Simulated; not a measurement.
# CsBr (rocksalt type): testing the settings of optics runs, part 2 of 2

Aim: run 3 optics inputs for CsBr (rocksalt type) as typed, and read from each log whether it ends well.

Plane waves, PAW; the settings change from run to run, as each input shows; no spin-orbit coupling unless a run is so named. The steps go on from the part before.

### Step 4. Run 3

Input file input.yaml:

```yaml
crystal:
  lattice:
    - [0.0, 3.6569616797, 3.6569616797]
    - [3.6569616797, 0.0, 3.6569616797]
    - [3.6569616797, 3.6569616797, 0.0]
  atoms:
    - { symbol: Cs, position: [0.0, 0.0, 0.0] }
    - { symbol: Br, position: [0.5, 0.5, 0.5] }
kpoints:
  mp_grid: { grid: [6, 6, 6] }
hamiltonian:
  xc: lda
scf:
  occupations: { method: fixed }
output:
  optics:
    e_range: [0.5, 30]
    de: 0.1
    sigma: 0.05
    scissors: 1.0
    scheme: fermi_dirac
    bands: { spectra_wanted_up_to: 30 }
```

On the command line:

```console
> dft run input.yaml --threads 4 --pin off --max-ram 3686MiB --backend cpu --events-out ev --progress --plain --runs-dir out
```

Output:

```text
Warning: RAYON_NUM_THREADS=4 ignored (pool sized by the plan → 4); use --threads N
Engine: dft, aarch64-unknown-linux-gnu
Pseudopotentials: kind: paw
Pseudopotential: Cs, paw, valence charge 9, recommended cutoff 420 eV (normal), Cs.paw
Pseudopotential: Br, paw, valence charge 7, recommended cutoff 420 eV (normal), Br.paw
Functional definition: SPW92
  exchange = slater_x
  correlation = pw_c
Crystal: 2 atoms, lattice volume = 97.812 Å³
Basis set: ecut = 420 eV, 1917 PW (Γ)
Bands: 12, of which v1, the nominal top of the filled ones, is band 8 counted from 1 (7 counted from 0)
Symmetry: 48 space group operations
Space group: Fm-3m (ITA 225), of the structure as read, at distance tolerance 4.6e-5 Å
k-points: 16 of 216
Non-local potential: Cs, projectors of the file, l = 0: 3, l = 1: 2, l = 2: 2, l = 3: 2
Non-local potential: Br, projectors of the file, l = 0: 2, l = 1: 2, l = 2: 2
PAW form: soft (Blöchl's): semilocal exchange-correlation on the pseudo side does not see the compensation charge
PAW frozen core: Cs, regenerated for the run's functional, and the local potential with it (the file was generated under x = pbe(κ = 0.804, μ = 0.2195149727645171), c = pbe(β = 0.06672455060314922))
PAW frozen core: Br, regenerated for the run's functional, and the local potential with it (the file was generated under x = pbe(κ = 0.804, μ = 0.2195149727645171), c = pbe(β = 0.06672455060314922))
PAW one-centre angular grid: Cs, 194 points (default); XC on 64 Gauss nodes
PAW one-centre angular grid: Br, 110 points (default); XC on 64 Gauss nodes
Initial density: superposition of atomic densities (neutral atoms: chi_scale 0, normalization atom), corrected by the library's trained network
Initial wavefunctions: pseudopotential atomic-orbital guess
Functional: x = slater, c = lda
SCF iter   1: F=—  HF=-8202.262577 eV  |F-HF|=—  |Δ(HF+E_count)|=         —  Δρ=3.30e-3  dr2=9.09e-3  ethr=1.77e-3  ⟨swp⟩=5.7  Hψ=1078  notcnv=0  defer=30
preconditioner: auto → none  [insulator: Δε(μ)=3.900 eV  Ē_g=11.286 eV  n_scr=14 (ndim 8)  ℏωp=14.0 eV  f_vac=0.102  ε∞_Penn≈2.5]
SCF iter   2: F=—  HF=-8202.260411 eV  |F-HF|=—  |Δ(HF+E_count)|=   2.17e-3  Δρ=1.63e-3  dr2=1.49e-3  ethr=5.68e-5  ⟨swp⟩=2.6  Hψ=446  notcnv=0  defer=30
SCF iter   3: F=—  HF=-8202.260199 eV  |F-HF|=—  |Δ(HF+E_count)|=   2.12e-4  Δρ=3.41e-4  dr2=1.97e-4  ethr=9.32e-6  ⟨swp⟩=2.8  Hψ=334  notcnv=0  defer=30
SCF iter   4: F=—  HF=-8202.260150 eV  |F-HF|=—  |Δ(HF+E_count)|=   4.88e-5  Δρ=4.01e-5  dr2=1.37e-6  ethr=1.23e-6  ⟨swp⟩=2.0  Hψ=240  notcnv=0  defer=23
SCF iter   5: F=—  HF=-8202.260148 eV  |F-HF|=—  |Δ(HF+E_count)|=   1.31e-6  Δρ=8.69e-6  dr2=3.02e-8  ethr=8.59e-9  ⟨swp⟩=2.0  Hψ=309  notcnv=0  defer=7
SCF iter   6: F=—  HF=-8202.260149 eV  |F-HF|=—  |Δ(HF+E_count)|=   1.39e-8  Δρ=8.05e-7  dr2=5.39e-10  ethr=1.89e-10  ⟨swp⟩=2.6  Hψ=328  notcnv=0  defer=7
SCF iter   7: F=—  HF=-8202.260149 eV  |F-HF|=—  |Δ(HF+E_count)|=  9.09e-12  Δρ=1.43e-7  dr2=1.90e-11  ethr=3.37e-12  ⟨swp⟩=2.8  Hψ=320  notcnv=0  defer=7
SCF iter   8: F=-8202.260149 eV  HF=-8202.260149 eV  |F-HF|=1.82e-12  |Δ(HF+E_count)|=  3.64e-12  Δρ=3.26e-8  dr2=1.19e-12  ethr=1.00e-12  ⟨swp⟩=5.4  Hψ=808  notcnv=0
SCF 1 converged in 8 iterations: F = -8202.260149 eV  dr2 = 1.19e-12
NSCF: frozen V_eff on 16 k-points
Optics k sum: 0 of 16 k-points
[...]
NSCF: frozen V_eff on 1 k-points
NSCF: frozen V_eff on 1 k-points
output.optics: what the bands over the 71 summed would add to eps1, eps2 and the energy-loss function is held between a lower and an upper bound (3 Lanczos steps). eps1, eps2 and their loss function (loss_summed_bands) are given on every row as the summed bands alone make them. Along an axis, on a row where the two bounds hold the loss function to about 1 % of the greater of itself and 0.5 % of |1/eps|, its cell (loss_completed) is given, with the completed eps1 and eps2 that it is formed of (a cell that is left empty reads nan in the table and null in the record). The two bounds hold it so along every axis on all 296 rows up to 30.000 eV. The run works to bound the rows up to 30.000 eV and no higher ones: a peak of the loss function over that energy may be left empty with no warning. To have the run work for it, set output.optics.bands.spectra_wanted_up_to to a higher energy. perfect_screening_sum, loss_f_sum_n_eff and, beside carriers, perfect_screening_limit are those of loss_summed_bands: over the bounded function the two sums would run over rows that are not all bounded, and lack what the bands left out lay past the top of the energy grid. Bounded is said of the bands left out alone, which are those that the basis at basis.ecutwfc holds: it says nothing of that cutoff, of the k-point mesh, of what the sum inside its cells errs by (eps2_relative_error), of the factors of all_electron_strengths, nor of how far the SCF is converged. The bands left out are taken at the k-points, and what their mean over the points' cells stands off that by is in neither bound: the run's estimate of it, which the test of a row counts in, is 0.00 % of |eps| at the most among the values given; where the mean stood off by over 0.5 % the points' spread read 0.1 to 3 times that
SCF converged after 8 iterations
Free energy (F): -8202.260149 eV
Harris-Foulkes:  -8202.260149 eV  (|F-HF|=1.82e-12)
Internal energy: -8202.260149 eV  (E = F + TS)
E sigma→0 (E₀):  -8202.260149 eV
Fermi energy:    0.846391 eV
--- Per-component energies (eV) ---
  E_band       = -87.965593
  E_kinetic    = 276.590079
  E_local      = -525.747173  (includes V_loc(G=0)·N_el)
  E_nonlocal   = 104.196304
  E_hartree    = 162.192718
  E_xc         = -434.519028
  E_vxc        = -232.102616  (∫ρ·V_xc dr)
  E_paw        = -7063.552123  (= ΣΔE_a)
  E_vpaw       = -35.287611  (= ΣTr[D̂ρ^β])
  E_aug_tail   = -0.000001  (compensation charges beyond the density's cutoff)
  E_ewald      = -721.897991
  E_core_change = 0.477068  (= ΣΔE_core)
  E_smearing   = -0.000000  (= −TS)
  E_closure    = 0.000000  (closes the sum)
  Σ components = -8202.260149   (vs F -8202.260149, Δ=0.00e0)
--- Band table (eV; the first three rows and the last of 16) ---
  k-point 0: bands = ["-18.5338", "-11.2485", "-5.2244", "-5.2244", "-5.2244", "0.8464", "0.8464", "0.8464", "4.7943", "7.1184", "7.1184", "7.1184"]
  k-point 1: bands = ["-18.5288", "-11.2574", "-5.2423", "-5.2266", "-5.2266", "0.6167", "0.7512", "0.7512", "5.3823", "7.0065", "7.4031", "7.4031"]
  k-point 2: bands = ["-18.5187", "-11.2754", "-5.2784", "-5.2309", "-5.2309", "0.2520", "0.5741", "0.5741", "6.6482", "7.0904", "8.1829", "8.1829"]
  k-point 15: bands = ["-18.5084", "-11.2515", "-5.4887", "-5.3951", "-5.2680", "0.5186", "0.7265", "0.7721", "6.2861", "7.7996", "7.8381", "8.9321"]
```

It took 7.8 s on 4 threads of Arm Neoverse V2, shared host; peak memory 0.77 GiB.

optics.tsv begins:

```
# eps_inf(xx yy zz) = 2.749827 2.749827 2.749827
# eps_inf_bands = all
# eps_inf_summed_bands(xx yy zz) = 2.747590 2.747590 2.747590
# eps_inf_completed(xx yy zz) = 2.749827 2.749827 2.749827
# eps2_relative_error = 0.0019
# eps_inf_relative_error = 0.0039
# f_sum_n_eff(xx yy zz) = 16.198421 16.198421 16.198421 of n_electrons = 16.000000
# n_bands = 71
# n_bands_set_by = photon_energy
# valid_up_to_ev = 38.716327
# least_direct_gap_ev = 3.947882e0 at k(fractional) = 0.000000 0.000000 0.000000, k_point = 0, channel = 0, bands = 7 8 (counted from 0)
```

The dielectric function from optics.tsv (isotropic), one row in 16 (narrow peaks fall between the rows):

```
E (eV)  ε₂ xx  ε₁ xx
  4.60   0.00   3.54
  6.20   1.64   4.46
  7.80   2.77   1.54
  9.40   4.06   0.77
 11.00   0.74   1.27
 12.60   1.97   2.09
 14.20   2.23   0.96
 15.80   2.14  -0.22
 17.40   0.88  -0.44
 19.00   0.33  -0.15
 20.60   0.27   0.12
 22.20   0.24   0.17
 23.80   0.22   0.39
 25.40   0.33   0.48
 27.00   0.15   0.51
 28.60   0.07   0.59
```

Tallest peaks of ε₂: 3.7 at 7.50 eV, 4.2 at 9.30 eV, 3.7 at 14.80 eV.

### Step 5. Summary

This closing draws on all 2 parts.

```tsv
run	settings	ended	result	time
1	r2SCAN, 4×4×4, fermi-dirac width 0.25 eV, scissors 1.5 eV	converged	ε∞ 2.44; tallest peak of ε₂: not reached: ε₂ still climbs at 15.0 eV	6.1 s
2	PBEsol, 4×4×4, fermi-dirac width 0.05 eV, scissors 0 eV	converged	ε∞ 2.87; tallest peak of ε₂: no peak (range ends at 6.0 eV) (peaks narrower than the grid or mesh resolves)	3.5 s
3	LDA, 6×6×6, fermi-dirac width 0.05 eV, scissors 1 eV	converged	ε∞ 2.75; tallest peak of ε₂: 4.2 at 9.30 eV (peaks narrower than the grid or mesh resolves)	7.8 s
```

**Reading.** 3 converged. Among the runs without a faulty setting ε∞ spans 2.44 (r2SCAN, scissors 1.5 eV) to 2.87 (PBEsol, scissors 0 eV); the bands summed and other settings may differ too, as the inputs show. These numbers test the settings; they aren't properties of the solid.
